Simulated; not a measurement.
# Ni: a trial structure relaxed

Where does Ni go from the start given, iodine type (Cmce, No. 64)?

Program: an electronic-structure code. Level of theory: DFT PBE, scalar-relativistic, plane waves, PAW. These are calculated values, not measurements.

## 1. Starting point

Symmetry: Cmce, No. 64, orthorhombic system. Conventional cell: a = 4.639 Å, b = 3.066 Å, c = 6.253 Å, α = 90.00°, β = 90.00°, γ = 90.00°. Ni (site symmetry m) is surrounded by 1 Ni at 1.73 Å.

Coordinates:

```cif
data_structure
_symmetry_space_group_name_H-M 'Cmce'
_symmetry_Int_Tables_number 64
_cell_length_a 4.6390
_cell_length_b 3.0660
_cell_length_c 6.2535
_cell_angle_alpha 90.000
_cell_angle_beta 90.000
_cell_angle_gamma 90.000
_cell_volume 88.94
loop_
_atom_site_label
_atom_site_type_symbol
_atom_site_symmetry_multiplicity
_atom_site_Wyckoff_symbol
_atom_site_fract_x
_atom_site_fract_y
_atom_site_fract_z
_atom_site_occupancy
Ni1 Ni 8 f 0.50000 0.65000 0.11700 1
```

## 2. Quick check of gap, pressure and forces

The input, input.yaml:

```yaml
crystal:
  lattice:
    - [2.3194828477, -1.5330007243, 0.0]
    - [2.3194828477, 1.5330007243, 0.0]
    - [0.0, 0.0, 6.2534920057]
  atoms:
    - { symbol: Ni, position: [0.85, 0.15, 0.117], spin: 2.0 }
    - { symbol: Ni, position: [0.65, 0.35, 0.617], spin: 2.0 }
    - { symbol: Ni, position: [0.15, 0.85, 0.883], spin: 2.0 }
    - { symbol: Ni, position: [0.35, 0.65, 0.383], spin: 2.0 }
basis:
  ecutwfc: 420
kpoints:
  mp_grid: { grid: [8, 8, 4] }
hamiltonian:
  xc: pbe
scf:
  occupations: { method: gaussian, width: 0.1 }
  lower_state_search: "off"
output:
  forces: true
  stress: true
  eigenvalues: true
  populations: true
magnetization:
  spin_polarized: true
```

Output (excerpt; [...] marks lines left out):

```text
[...]
SCF converged after 11 iterations
Magnetization: 2.6199 μB (37.3099 up, 34.6901 down)
Absolute magnetization: 2.7875 μB (∫|ρ↑−ρ↓|, with the PAW one-centre terms)
Spin contamination: 0.0228 ħ² per cell (⟨S²⟩ above its minimum at these occupations)
Per-site moments (μB) at R_I (Å): [(0.6307686236273168, 0.7129606206292829), (0.6307686236273163, 0.7129606206292826), (0.6307686236273172, 0.7129606206292829), (0.6307686236273166, 0.7129606206292826)]
Free energy (F): -23352.118158 eV
[...]
E sigma→0 (E₀):  -23352.100234 eV
Entropy (-TS):   -0.035847 eV (-8.962 meV/atom)
Fermi energy:    17.973781 eV
[...]
--- Forces (eV/Å), atoms counted from 1 ---
  atom   1  Ni    -0.00000000     6.88470394     9.39090685
  atom   2  Ni     0.00000000    -6.88470394     9.39090685
  atom   3  Ni     0.00000000    -6.88470394    -9.39090685
  atom   4  Ni    -0.00000000     6.88470394    -9.39090685
[...]
--- Stress (GPa, compression-positive) ---
      -23.760581       0.000000       0.000000
        0.000000      50.868141       0.000000
        0.000000       0.000000     127.656296
  P = ⅓ Tr σ = 51.5880 GPa (515.880 kbar)
--- Band table (eV; the first three rows and the last of 126) ---
[...]
--- Löwdin populations: 4 sites ---
  site symbol       q [e]    m [muB]
     0     Ni     17.7832     0.6710
     1     Ni     17.7832     0.6710
     2     Ni     17.7832     0.6710
     3     Ni     17.7832     0.6710
  spilling = 0.012042 (of n_electrons = 72.000000)
```

Wall time 27 s (1 thread of an Arm CPU, shared host); peak memory 0.41 GiB.

Site by site:

| atom | moment in the atom's sphere (μB) | Löwdin electrons |
| --- | --- | --- |
| Ni1 | 0.63 | 17.78 |
| Ni2 | 0.63 | 17.78 |
| Ni3 | 0.63 | 17.78 |
| Ni4 | 0.63 | 17.78 |

The Löwdin counts miss 0.87 of the 72 electrons, which the atomic orbitals do not span, so they are no charges.

The probe gives pressure 51.6 GPa, largest force 11.64 eV/Å, gap on this mesh none (metal). Stress or forces are large, so a loose relaxation on a coarse mesh comes first.

## 3. Rough relaxation on the coarse mesh

The input, input.yaml:

```yaml
crystal:
  lattice:
    - [2.3194828477, -1.5330007243, 0.0]
    - [2.3194828477, 1.5330007243, 0.0]
    - [0.0, 0.0, 6.2534920057]
  atoms:
    - { symbol: Ni, position: [0.85, 0.15, 0.117], spin: 0.69 }
    - { symbol: Ni, position: [0.65, 0.35, 0.617], spin: 0.69 }
    - { symbol: Ni, position: [0.15, 0.85, 0.883], spin: 0.69 }
    - { symbol: Ni, position: [0.35, 0.65, 0.383], spin: 0.69 }
basis:
  ecutwfc: 420
kpoints:
  mp_grid: { grid: [6, 6, 4] }
hamiltonian:
  xc: pbe
scf:
  occupations: { method: gaussian, width: 0.1 }
  lower_state_search: "off"
output:
  forces: true
  stress: true
  eigenvalues: true
  populations: true
magnetization:
  spin_polarized: true
relax:
  adjacent_minimum: "off"
  f_tol: 0.04
  max_steps: 70
  cell: { stress_tol: 0.4 }
```

Output:

```text
Warning: RAYON_NUM_THREADS=1 ignored (pool sized by the plan → 1); use --threads N
Engine: dft, aarch64-unknown-linux-gnu
Pseudopotentials: kind: paw
Pseudopotential: Ni, paw, valence charge 18, recommended cutoff 420 eV (normal), Ni.paw
Functional definition: PBE
  parameter kappa = 0.804
  parameter beta = 0.06672455060314922
  exchange = pbe_x(kappa = kappa, mu = beta*pi^2/3)
  correlation = pbe_c(beta = beta)
Crystal: 4 atoms, lattice volume = 44.472 Å³
Basis set: ecut = 420 eV, 871 PW (Γ), exchange–correlation on 40×40×90 points (8 copies of the dense FFT grid, shifted against one another)
Bands: 45, of which v1, the nominal top of the filled ones, is band 36 counted from 1 (35 counted from 0)
Symmetry: 8 space group operations
Space group: Cmce (ITA 64), of the structure as read, at distance tolerance 3.5e-5 Å
Magnetic group: BNS 64.469 (UNI 567), of the structure as read, at distance tolerance 3.5e-5 Å
k-points: 39 of 144
Non-local potential: Ni, projectors of the file, l = 0: 3, l = 1: 2, l = 2: 3, l = 3: 1
PAW form: soft (Blöchl's): semilocal exchange-correlation on the pseudo side does not see the compensation charge
PAW one-centre angular grid: Ni, 590 points (default); XC on 64 Gauss nodes
Initial density: superposition of atomic densities (chi_scale 0.1, normalization cell)
Starting moments: Σ|m| = 2.76 μB on 4 of 4 sites
Initial wavefunctions: pseudopotential atomic-orbital guess
Functional: x = pbe(κ = 0.804, μ = 0.2195149727645171), c = pbe(β = 0.06672455060314922)
SCF iter   1: F=—  HF=-23352.545722 eV  |F-HF|=—  |Δ(HF+E_count)|=         —  Δρ=6.82e-2 (↑4.59e-2 ↓6.82e-2)  dr2=2.84e0  dr2_m=1.20e-1  M=2.149 μB ∫|m|=2.171 μB  β_m=0.30  ethr=3.10e-3  ⟨swp⟩=5.6  Hψ=11455  notcnv=0  defer=29
preconditioner: auto → Kerker (q_TF=auto, 2.956 Å⁻¹)  [metal: Δε(μ)=0.003 eV  Ē_g=9.411 eV  σ=0.100 eV  W_gap=0.02  n_scr=22 (ndim 8)  ℏωp=35.2 eV  f_vac=0.000  D(μ)=8.60/eV (n_scr^D=160)]
spin=Collinear: Kerker preconditioning applied to the charge; magnetization (m = ρ↑ − ρ↓) channel mixes plain (no charge-response kernel on spin).
SCF iter   2: F=—  HF=-23352.193985 eV  |F-HF|=—  |Δ(HF+E_count)|=   3.52e-1  Δρ=3.09e-2 (↑1.84e-2 ↓3.09e-2)  dr2=4.46e-1  dr2_m=5.17e-2  M=2.287 μB ∫|m|=2.322 μB  β_m=0.30  ethr=3.10e-3  ⟨swp⟩=3.1  Hψ=6018  notcnv=0  defer=192
SCF iter   3: F=—  HF=-23352.124777 eV  |F-HF|=—  |Δ(HF+E_count)|=   6.92e-2  Δρ=1.73e-2 (↑1.19e-2 ↓1.73e-2)  dr2=1.73e-1  dr2_m=3.02e-2  M=2.328 μB ∫|m|=2.382 μB  β_m=1.00  ethr=6.19e-4  ⟨swp⟩=2.0  Hψ=3763  notcnv=0  defer=192
SCF iter   4: F=—  HF=-23352.059410 eV  |F-HF|=—  |Δ(HF+E_count)|=   6.54e-2  Δρ=7.32e-3 (↑5.21e-3 ↓7.32e-3)  dr2=1.41e-2  dr2_m=5.11e-3  M=2.356 μB ∫|m|=2.471 μB  β_m=1.00  ethr=2.40e-4  ⟨swp⟩=2.2  Hψ=5891  notcnv=0  defer=192
SCF iter   5: F=—  HF=-23352.069366 eV  |F-HF|=—  |Δ(HF+E_count)|=   9.96e-3  Δρ=4.31e-3 (↑1.22e-3 ↓4.31e-3)  dr2=2.34e-3  dr2_m=2.62e-3  M=2.400 μB ∫|m|=2.527 μB  β_m=1.00  ethr=1.96e-5  ⟨swp⟩=2.1  Hψ=6896  notcnv=0  defer=192
SCF iter   6: F=—  HF=-23352.075998 eV  |F-HF|=—  |Δ(HF+E_count)|=   6.63e-3  Δρ=4.03e-3 (↑8.21e-4 ↓4.03e-3)  dr2=4.10e-3  dr2_m=1.47e-3  M=2.441 μB ∫|m|=2.572 μB  β_m=1.00  ethr=3.26e-6  ⟨swp⟩=2.1  Hψ=4699  notcnv=0  defer=191
SCF iter   7: F=—  HF=-23352.081510 eV  |F-HF|=—  |Δ(HF+E_count)|=   5.51e-3  Δρ=1.55e-3 (↑1.19e-3 ↓1.55e-3)  dr2=1.65e-4  dr2_m=6.57e-4  M=2.469 μB ∫|m|=2.602 μB  β_m=1.00  ethr=3.26e-6  ⟨swp⟩=2.2  Hψ=5255  notcnv=0  defer=191
SCF iter   8: F=—  HF=-23352.085733 eV  |F-HF|=—  |Δ(HF+E_count)|=   4.22e-3  Δρ=1.66e-3 (↑1.22e-3 ↓1.66e-3)  dr2=1.19e-4  dr2_m=7.56e-4  M=2.499 μB ∫|m|=2.633 μB  β_m=1.00  ethr=2.29e-7  ⟨swp⟩=2.0  Hψ=6134  notcnv=0  defer=191
SCF iter   9: F=—  HF=-23352.088590 eV  |F-HF|=—  |Δ(HF+E_count)|=   2.86e-3  Δρ=1.19e-3 (↑1.19e-3 ↓1.10e-3)  dr2=4.47e-5  dr2_m=4.98e-4  M=2.523 μB ∫|m|=2.658 μB  β_m=1.00  ethr=1.66e-7  ⟨swp⟩=2.0  Hψ=6027  notcnv=0  defer=191
SCF iter  10: F=—  HF=-23352.090815 eV  |F-HF|=—  |Δ(HF+E_count)|=   2.22e-3  Δρ=1.78e-3 (↑8.03e-4 ↓1.78e-3)  dr2=2.32e-4  dr2_m=5.76e-4  M=2.549 μB ∫|m|=2.685 μB  β_m=1.00  ethr=6.21e-8  ⟨swp⟩=2.0  Hψ=6215  notcnv=0  defer=189
SCF iter  11: F=—  HF=-23352.092411 eV  |F-HF|=—  |Δ(HF+E_count)|=   1.60e-3  Δρ=1.93e-3 (↑8.08e-4 ↓1.93e-3)  dr2=4.27e-4  dr2_m=4.93e-4  M=2.574 μB ∫|m|=2.710 μB  β_m=1.00  ethr=6.21e-8  ⟨swp⟩=2.1  Hψ=5384  notcnv=0  defer=189
SCF iter  12: F=—  HF=-23352.093689 eV  |F-HF|=—  |Δ(HF+E_count)|=   1.28e-3  Δρ=1.87e-3 (↑9.72e-4 ↓1.87e-3)  dr2=4.42e-4  dr2_m=3.90e-4  M=2.595 μB ∫|m|=2.733 μB  β_m=0.30  ethr=6.21e-8  ⟨swp⟩=2.0  Hψ=5551  notcnv=0  defer=189
Mixer restart at iter 12: flushing history
spin-set hold released at iteration 12 (site moments contracting): the magnetisation degrees of freedom join the quasi-Newton model from the next iteration; the mixer history was flushed
SCF iter  13: F=—  HF=-23352.095273 eV  |F-HF|=—  |Δ(HF+E_count)|=   1.58e-3  Δρ=1.86e-3 (↑1.30e-3 ↓1.86e-3)  dr2=2.33e-4  dr2_m=7.55e-4  M=2.610 μB ∫|m|=2.748 μB  β_m=0.51  ethr=6.21e-8  ⟨swp⟩=2.0  Hψ=6128  notcnv=0  defer=189
SCF iter  14: F=—  HF=-23352.097650 eV  |F-HF|=—  |Δ(HF+E_count)|=   2.38e-3  Δρ=2.58e-3 (↑1.15e-3 ↓2.58e-3)  dr2=5.01e-4  dr2_m=1.37e-3  M=2.663 μB ∫|m|=2.804 μB  β_m=0.82  ethr=6.21e-8  ⟨swp⟩=2.8  Hψ=6611  notcnv=0  defer=186
SCF iter  15: F=—  HF=-23352.098243 eV  |F-HF|=—  |Δ(HF+E_count)|=   5.92e-4  Δρ=1.46e-3 (↑1.46e-3 ↓6.00e-4)  dr2=2.78e-4  dr2_m=3.57e-4  M=2.701 μB ∫|m|=2.845 μB  β_m=0.91  ethr=6.21e-8  ⟨swp⟩=2.8  Hψ=7129  notcnv=0  defer=186
SCF iter  16: F=—  HF=-23352.098275 eV  |F-HF|=—  |Δ(HF+E_count)|=   3.26e-5  Δρ=2.56e-4 (↑8.11e-5 ↓2.56e-4)  dr2=1.39e-5  dr2_m=4.10e-6  M=2.727 μB ∫|m|=2.874 μB  β_m=0.81  ethr=6.21e-8  ⟨swp⟩=2.1  Hψ=6250  notcnv=0  defer=186
SCF iter  17: F=—  HF=-23352.098273 eV  |F-HF|=—  |Δ(HF+E_count)|=   2.34e-6  Δρ=4.60e-5 (↑4.60e-5 ↓2.60e-5)  dr2=1.15e-6  dr2_m=8.10e-8  M=2.725 μB ∫|m|=2.873 μB  β_m=0.88  ethr=1.92e-8  ⟨swp⟩=2.2  Hψ=4709  notcnv=0  defer=186
SCF iter  18: F=—  HF=-23352.098273 eV  |F-HF|=—  |Δ(HF+E_count)|=   8.59e-8  Δρ=1.66e-5 (↑1.20e-5 ↓1.66e-5)  dr2=1.77e-7  dr2_m=1.27e-8  M=2.726 μB ∫|m|=2.873 μB  β_m=0.93  ethr=1.60e-9  ⟨swp⟩=1.9  Hψ=4164  notcnv=0  defer=186
iter 19 did not close the SCF: its close was put off until two iterations running show no level that it waits for move by more than its bar (scf_convergence_deferred on its scf_iter line)
SCF iter  19: F=-23352.098273 eV  HF=-23352.098273 eV  |F-HF|=1.39e-8  |Δ(HF+E_count)|=   2.30e-8  Δρ=5.55e-6 (↑3.26e-6 ↓5.55e-6)  dr2=1.98e-8  dr2_m=7.70e-10  M=2.726 μB ∫|m|=2.873 μB  β_m=0.96  ethr=1.39e-10  ⟨swp⟩=9.9  Hψ=17122  notcnv=0
iter 20 did not close the SCF: its close was put off until two iterations running show no level that it waits for move by more than its bar (scf_convergence_deferred on its scf_iter line)
SCF iter  20: F=-23352.098273 eV  HF=-23352.098273 eV  |F-HF|=2.18e-10  |Δ(HF+E_count)|=   2.49e-9  Δρ=1.22e-6 (↑4.48e-7 ↓1.22e-6)  dr2=4.99e-10  dr2_m=1.29e-10  M=2.726 μB ∫|m|=2.873 μB  β_m=0.94  ethr=2.75e-11  ⟨swp⟩=2.2  Hψ=10875  notcnv=0
SCF iter  21: F=-23352.098273 eV  HF=-23352.098273 eV  |F-HF|=4.73e-11  |Δ(HF+E_count)|=  3.64e-11  Δρ=4.72e-7 (↑1.64e-7 ↓4.72e-7)  dr2=9.79e-11  dr2_m=1.41e-11  M=2.726 μB ∫|m|=2.873 μB  ethr=1.00e-12  ⟨swp⟩=1.6  Hψ=8884  notcnv=0
SCF 1 converged in 21 iterations: F = -23352.098273 eV  dr2 = 9.79e-11
relax step   1: F+E_penalty+E_count = -23352.09827286 eV  Δ(F+E_penalty+E_count) = +0.000e0 eV  max|allowed force component| = 9.388e0 eV/Å  Δτ_max = 0.0000 Å  P = +51.700 GPa  Ω = 44.472 Å³  (21 SCF iters, dr2 threshold 1.00e-7 eV, accepted)
[... from here on, the SCF cycles and remarks between the steps are left out ...]
relax step   2: F+E_penalty+E_count = -23355.98320658 eV  Δ(F+E_penalty+E_count) = -3.885e0 eV  max|allowed force component| = 3.137e0 eV/Å  Δτ_max = 0.0828 Å  P = +15.881 GPa  Ω = 45.516 Å³  energy of the carried Pulay correction = -1.331e-3 eV  (11 SCF iters, dr2 threshold 4.00e-7 eV, accepted)
relax step   3: F+E_penalty+E_count = -23357.38711512 eV  Δ(F+E_penalty+E_count) = -1.404e0 eV  max|allowed force component| = 1.680e0 eV/Å  Δτ_max = 0.0636 Å  P = +6.128 GPa  Ω = 44.896 Å³  energy of the carried Pulay correction = -5.444e-4 eV  (9 SCF iters, dr2 threshold 4.00e-7 eV, accepted)
relax step   4: F+E_penalty+E_count = -23358.20541250 eV  Δ(F+E_penalty+E_count) = -8.183e-1 eV  max|allowed force component| = 9.186e-1 eV/Å  Δτ_max = 0.0647 Å  P = +3.199 GPa  Ω = 43.900 Å³  energy of the carried Pulay correction = +7.434e-4 eV  (8 SCF iters, dr2 threshold 4.00e-7 eV, accepted)
relax step   5: F+E_penalty+E_count = -23358.69486811 eV  Δ(F+E_penalty+E_count) = -4.895e-1 eV  max|allowed force component| = 3.517e-1 eV/Å  Δτ_max = 0.0626 Å  P = +3.904 GPa  Ω = 42.889 Å³  energy of the carried Pulay correction = +2.079e-3 eV  (8 SCF iters, dr2 threshold 4.00e-7 eV, accepted)
relax step   6: F+E_penalty+E_count = -23358.87715095 eV  Δ(F+E_penalty+E_count) = -1.823e-1 eV  max|allowed force component| = 5.708e-2 eV/Å  Δτ_max = 0.0493 Å  P = +4.753 GPa  Ω = 42.279 Å³  energy of the carried Pulay correction = +2.901e-3 eV  (7 SCF iters, dr2 threshold 4.00e-7 eV, accepted)
relax step   7: F+E_penalty+E_count = -23358.88880351 eV  Δ(F+E_penalty+E_count) = -1.165e-2 eV  max|allowed force component| = 2.085e-3 eV/Å  Δτ_max = 0.0079 Å  P = +2.298 GPa  Ω = 42.664 Å³  energy of the carried Pulay correction = +2.381e-3 eV  (7 SCF iters, dr2 threshold 4.00e-7 eV, accepted)
relax step   8: F+E_penalty+E_count = -23358.89124056 eV  Δ(F+E_penalty+E_count) = -2.437e-3 eV  max|allowed force component| = 4.039e-4 eV/Å  Δτ_max = 0.0001 Å  P = +0.112 GPa  Ω = 43.060 Å³  energy of the carried Pulay correction = +1.851e-3 eV  (6 SCF iters, dr2 threshold 4.00e-7 eV, accepted)
relax step   9: F+E_penalty+E_count = -23358.93385476 eV  Δ(F+E_penalty+E_count) = -4.261e-2 eV  max|allowed force component| = 3.964e-4 eV/Å  Δτ_max = 0.0000 Å  P = +2.145 GPa  Ω = 43.060 Å³  stress off target by 3.37e0 GPa  SCF on the basis re-selected at this cell (its energy is not comparable with the rows above)  (7 SCF iters)
relax step  10: F+E_penalty+E_count = -23358.94195022 eV  Δ(F+E_penalty+E_count) = -8.095e-3 eV  max|allowed force component| = 5.206e-4 eV/Å  Δτ_max = 0.0002 Å  P = +0.433 GPa  Ω = 43.422 Å³  energy of the carried Pulay correction = -1.395e-4 eV  (6 SCF iters, dr2 threshold 4.00e-7 eV, accepted)
relax step  11: F+E_penalty+E_count = -23358.94227690 eV  Δ(F+E_penalty+E_count) = -3.267e-4 eV  max|allowed force component| = 2.852e-4 eV/Å  Δτ_max = 0.0001 Å  P = -0.005 GPa  Ω = 43.517 Å³  energy of the carried Pulay correction = -1.760e-4 eV  (5 SCF iters, dr2 threshold 4.00e-7 eV, accepted)
relax step  12: F+E_penalty+E_count = -23358.94242925 eV  Δ(F+E_penalty+E_count) = -1.524e-4 eV  max|allowed force component| = 2.890e-4 eV/Å  Δτ_max = 0.0000 Å  P = -0.009 GPa  Ω = 43.517 Å³  stress off target by 2.83e-2 GPa  SCF on the basis re-selected at this cell (its energy is not comparable with the rows above)  (5 SCF iters)
basis re-selected at this cell: Δ(F+E_penalty+E_count) = -1.524e-4 eV, ΔP = -0.004 GPa vs the last step (what re-selecting the basis moved, of the pressure what is left beyond the Pulay correction that the steps carried, after the strain that the cell walked since its last selection, with what the two solves' SCF thresholds leave and, on support functions, any second-order correction that the steps lacked; it is no measure of the basis error at this ecutwfc). This SCF's stress stands 2.83e-2 GPa from its target on what of the cell is left free (relax.cell.stress_tol is 4.00e-1 GPa) and its largest allowed force component is 2.89e-4 eV/Å (relax.f_tol is 4.00e-2 eV/Å): within both
SCF converged after 5 iterations
Magnetization: 2.6382 μB (37.3191 up, 34.6809 down)
Absolute magnetization: 3.0245 μB (∫|ρ↑−ρ↓|, with the PAW one-centre terms)
Spin contamination: 0.0273 ħ² per cell (⟨S²⟩ above its minimum at these occupations)
Per-site moments (μB) at R_I (Å): [(0.7003331497103744, 1.024314088100218), (0.7003331497103743, 1.024314088100218), (0.7003331497103742, 1.024314088100218), (0.700333149710374, 1.024314088100218)]
Free energy (F): -23358.942429 eV
Harris-Foulkes:  -23358.942429 eV  (|F-HF|=1.95e-9)
Internal energy: -23358.915382 eV  (E = F + TS)
E sigma→0 (E₀):  -23358.928906 eV
Entropy (-TS):   -0.027047 eV (-6.762 meV/atom)
Fermi energy:    18.138700 eV
--- Per-component energies (eV) ---
  E_band       = -1138.712305
  E_kinetic    = 1127.979899
  E_local      = -13744.722003  (includes V_loc(G=0)·N_el)
  E_nonlocal   = 2541.102468
  E_hartree    = 5736.424436
  E_xc         = -339.276651
  E_vxc        = -437.501250  (∫ρ·V_xc dr)
  E_paw        = -6517.628967  (= ΣΔE_a)
  E_vpaw       = -2098.430297  (= ΣTr[D̂ρ^β])
  E_aug_tail   = 0.002330  (compensation charges beyond the density's cutoff)
  E_ewald      = -12162.796895
  E_smearing   = -0.027047  (= −TS)
  E_closure    = 0.000000  (closes the sum)
  Σ components = -23358.942429   (vs F -23358.942429, Δ=0.00e0)
--- Forces (eV/Å), atoms counted from 1 ---
  atom   1  Ni     0.00000000    -0.00028902     0.00005094
  atom   2  Ni    -0.00000000     0.00028902     0.00005094
  atom   3  Ni    -0.00000000     0.00028902    -0.00005094
  atom   4  Ni     0.00000000    -0.00028902    -0.00005094
  max |Σ_I F_I| component: 5.42e-20 eV/Å
--- Stress (GPa, compression-positive) ---
        0.000180       0.000000      -0.000000
        0.000000       0.001032       0.000000
       -0.000000       0.000000      -0.028317
  P = ⅓ Tr σ = -0.0090 GPa (-0.090 kbar)
--- Band table (eV; the first three rows and the last of 78) ---
  k-point 0 ↑: bands = ["-85.5349", "-85.5128", "-85.5128", "-85.4908", "-46.0177", "-45.9168", "-45.9168", "-45.8605", "-45.8605", "-45.8202", "-45.8202", "-45.8202", "-45.8202", "-45.8121", "-45.7798", "-45.7798", "9.0592", "11.9380", "11.9380", "13.4649", "13.9586", "14.8029", "14.8029", "15.6716", "15.6717", "15.7192", "16.2591", "16.2591", "16.5133", "16.5133", "16.5133", "16.5133", "16.8750", "16.8765", "17.2217", "17.2217", "17.5772", "17.6356", "17.6357", "20.4482", "27.2400", "32.9946", "32.9946", "37.3758", "37.3758"]
[... 3 lines left out ...]
--- Relaxed structure (10 steps of the walk, 10 accepted, 2 SCFs on fresh bases) ---
  F+E_penalty+E_count = -23358.94242925 eV   max|allowed force component| = 2.890e-4 eV/Å   (the final SCF, on the basis selected at the relaxed cell)
  cell:  # Å, volume = 43.5169 Å³
    - [1.7558831018721246, -1.7558717478577812, 0.0]
    - [1.7558831018721246, 1.7558717478577812, 0.0]
    - [0.0, 0.0, 7.057323366474676]
  atoms:
    - { symbol: Ni, position: [0.749983519103975, 0.250016480896025, 0.12499958435881363] }
    - { symbol: Ni, position: [0.750016480896025, 0.24998351910397498, 0.6249995843588138] }
    - { symbol: Ni, position: [0.2500164808960251, 0.749983519103975, 0.8750004156411862] }
    - { symbol: Ni, position: [0.24998351910397498, 0.750016480896025, 0.37500041564118625] }
--- Löwdin populations: 4 sites ---
  site symbol       q [e]    m [muB]
     0     Ni     17.7756     0.6908
     1     Ni     17.7756     0.6908
     2     Ni     17.7756     0.6908
     3     Ni     17.7756     0.6908
  spilling = 0.012467 (of n_electrons = 72.000000)
```

It took 2.6 min on 1 thread of an Arm CPU, shared host; peak memory 0.38 GiB.

The steps of the relaxation:

```
step  E - E(step 1) (eV/cell)  largest force component (eV/Å)  pressure (GPa)  volume (Å³)
   1                   0.0000                          9.3881           51.70        44.47
   2                  -3.8849                          3.1371           15.88        45.52
   3                  -5.2888                          1.6796            6.13        44.90
   4                  -6.1071                          0.9186            3.20        43.90
   5                  -6.5966                          0.3517            3.90        42.89
   6                  -6.7789                          0.0571            4.75        42.28
   7                  -6.7905                          0.0021            2.30        42.66
   8                  -6.7930                          0.0004            0.11        43.06
   9                  -6.8356                          0.0004            2.15        43.06
  10                  -6.8437                          0.0005            0.43        43.42
  11                  -6.8440                          0.0003            0.00        43.52
  12                  -6.8442                          0.0003           -0.01        43.52
```

Step 1 is the start. Steps 9, 12 each repeat the geometry before them on a plane-wave basis chosen anew, so the energy can jump there without any move.

Lengths and angles in the start's conventional setting:

|  | before | after | change |
| --- | --- | --- | --- |
| a (Å) | 4.639 | 3.512 | -24.3 % |
| b (Å) | 3.066 | 3.512 | +14.5 % |
| c (Å) | 6.253 | 7.057 | +12.9 % |
| volume (Å³/atom) | 11.12 | 10.88 | -2.1 % |
| shortest distance (Å) | 1.728 | 2.483 | +43.7 % |
| space group (0.01 Å) | Cmce | I4/mmm | changed |

Site by site:

| atom | moment in the atom's sphere (μB) | Löwdin electrons |
| --- | --- | --- |
| Ni1 | 0.70 | 17.78 |
| Ni2 | 0.70 | 17.78 |
| Ni3 | 0.70 | 17.78 |
| Ni4 | 0.70 | 17.78 |

The Löwdin counts miss 0.90 of the 72 electrons, which the atomic orbitals do not span, so they are no charges.

[end of part 1 of 2]
